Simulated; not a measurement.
# BLYP/def2-SVPD run of AlGeH4F (SMILES [F][AlH][GeH3])

Aim: the electronic atomisation energy of AlGeH4F at BLYP/def2-SVPD, from 5 runs. 

Program for the calculation: unnamed code.

47 further runs of the same task are left out: 47 set aside as unsound or not needed.

## Step 1: Starting point

The species is AlGeH4F (7 atoms), meant as a singlet with charge 0. As SMILES, `[F][AlH][GeH3]`. The shape is that of a PBE0-D4/def2-TZVP optimisation.

Bond lengths: F1–Al2 1.652 Å, Al2–Ge3 2.469 Å, Al2–H4 1.581 Å, Ge3–H5 1.542 Å, Ge3–H6 1.538 Å, Ge3–H7 1.540 Å. Angles: F1–Al2–Ge3 116.9°, F1–Al2–H4 116.2°, Ge3–Al2–H4 126.9°, Al2–Ge3–H5 110.5°, Al2–Ge3–H6 112.6°, Al2–Ge3–H7 111.5°, H5–Ge3–H6 107.3°, H5–Ge3–H7 106.7°, H6–Ge3–H7 107.9°.

## Step 2: A single-point energy at BLYP/def2-SVPD

run.yaml

```yaml
basis:
  gaussian:
    orbitals: def2-SVPD
crystal:
  periodic: [false, false, false]
  atoms:
    - {symbol: F, position_ang: [-2.002000, -1.487800, 0.716500]}
    - {symbol: Al, position_ang: [-0.491500, -1.327100, 0.066600]}
    - {symbol: Ge, position_ang: [0.428200, 0.960300, -0.065100]}
    - {symbol: H, position_ang: [0.204000, -2.659900, -0.422600]}
    - {symbol: H, position_ang: [0.095700, 1.599200, -1.428000]}
    - {symbol: H, position_ang: [-0.136400, 1.887000, 1.024800]}
    - {symbol: H, position_ang: [1.963300, 0.960200, 0.062300]}
output:
  orbitals: {seedname: orbitals}
accuracy: high
hamiltonian:
  xc: {name: BLYP}
```

Run with:

```bash
$ dft run run.yaml --threads 1 --pin off --max-ram 3480MiB --events-out events.jsonl --progress --plain --runs-dir runs
```

The program printed:

```text
Warning: RAYON_NUM_THREADS=1 ignored (pool sized by the plan → 1); use --threads N
Functional definition: BLYP
  name "BLYP"
  parameter beta = 0.0042
  parameter a = 0.04918
  parameter b = 0.132
  parameter c = 0.2533
  parameter d = 0.349
  exchange = b88_x(beta = beta)
  correlation = lyp_c(a = a, b = b, c = c, d = d)
2296 factors; integrals over basis functions are off by at most 4.5e-9 eV
mean field evaluation 1: about -65884.8611 eV, gradient 4.8e1 eV
mean field evaluation 2: about -65859.8546 eV, gradient 1.3e2 eV
mean field evaluation 4: about -65888.8565 eV, gradient 5.1e0 eV
mean field evaluation 8: about -65888.8933 eV, gradient 1.3e-1 eV
mean field evaluation 16: about -65888.8933 eV, gradient 7.4e-6 eV
mean field -65888.89331784 eV, -2421.3721683346 hartree, gradient 4.3e-8 eV, S^2 0.000000; 0 other end points of the search recorded, 0 dependent functions left out
reference -65888.89337830 eV, -2421.3721705565 hartree; 29, 29 occupied and 88, 88 virtual orbitals, 2296 factors
Total energy: -65888.89337830 eV, -2421.3721705565 hartree
```

It took 11 s on 1 thread of Arm Neoverse V1, shared host; peak memory 0.33 GiB.

## Step 3: The Al atom at the same level

run.yaml

```yaml
crystal:
  periodic: [false, false, false]
  atoms:
    - {symbol: Al, position_ang: [0.000000, 0.000000, 0.000000]}
basis:
  gaussian: {orbitals: def2-SVPD}
magnetization: {spin_polarized: true, initial_magnetization: 1}
hamiltonian: {xc: {name: BLYP}}
accuracy: high
```

Run the same way, it converges to -242.28785 Eh (log not shown).

## Step 4: The F atom at the same level

in.yaml

```yaml
crystal:
  periodic: [false, false, false]
  atoms:
    - {symbol: F, position_ang: [0.000000, 0.000000, 0.000000]}
basis:
  gaussian:
    orbitals: def2-SVPD
magnetization:
  spin_polarized: true
  initial_magnetization: 1
hamiltonian:
  xc: {name: BLYP}
accuracy: high
```

Run the same way, it converges to -99.64446 Eh (log not shown).

## Step 5: The Ge atom, same level

input.yaml

```yaml
crystal:
  periodic: [false, false, false]
  atoms:
    - {symbol: Ge, position_ang: [0.000000, 0.000000, 0.000000]}
basis:
  gaussian:
    orbitals: def2-SVPD
magnetization:
  spin_polarized: true
  initial_magnetization: 2
accuracy: high
hamiltonian:
  xc: {name: BLYP}
total_charge: 0
```

Run the same way, it converges to -2076.72050 Eh (log not shown).

## Step 6: The H atom

job.yaml

```yaml
crystal:
  periodic: [false, false, false]
  atoms:
    - symbol: H
      position_ang: [0.000000, 0.000000, 0.000000]
basis:
  gaussian:
    orbitals: def2-SVPD
magnetization:
  spin_polarized: true
  initial_magnetization: 1
hamiltonian:
  xc: {name: BLYP}
accuracy: high
```

Run the same way, it converges to -0.49640 Eh (log not shown).

## Step 7: Results

Level: BLYP/def2-SVPD.

| quantity | value |
| --- | --- |
| molecule: total energy | -2421.37217 Eh |
| molecule: HOMO energy | -6.66 eV |
| molecule: LUMO energy | -2.41 eV |
| molecule: HOMO–LUMO gap | 4.25 eV |
| Al atom: total energy | -242.28785 Eh |
| Al atom: ⟨S²⟩ | 0.753 |
| F atom: total energy | -99.64446 Eh |
| F atom: ⟨S²⟩ | 0.751 |
| Ge atom: total energy | -2076.72050 Eh |
| Ge atom: ⟨S²⟩ | 2.002 |
| H atom: total energy | -0.49640 Eh |
| H atom: ⟨S²⟩ | 0.750 |
| electronic atomisation energy | 19.966 eV |

**Reading.** Taking the molecule apart into free atoms costs 19.97 eV (460 kcal/mol), before zero-point energy and without spin-orbit coupling.
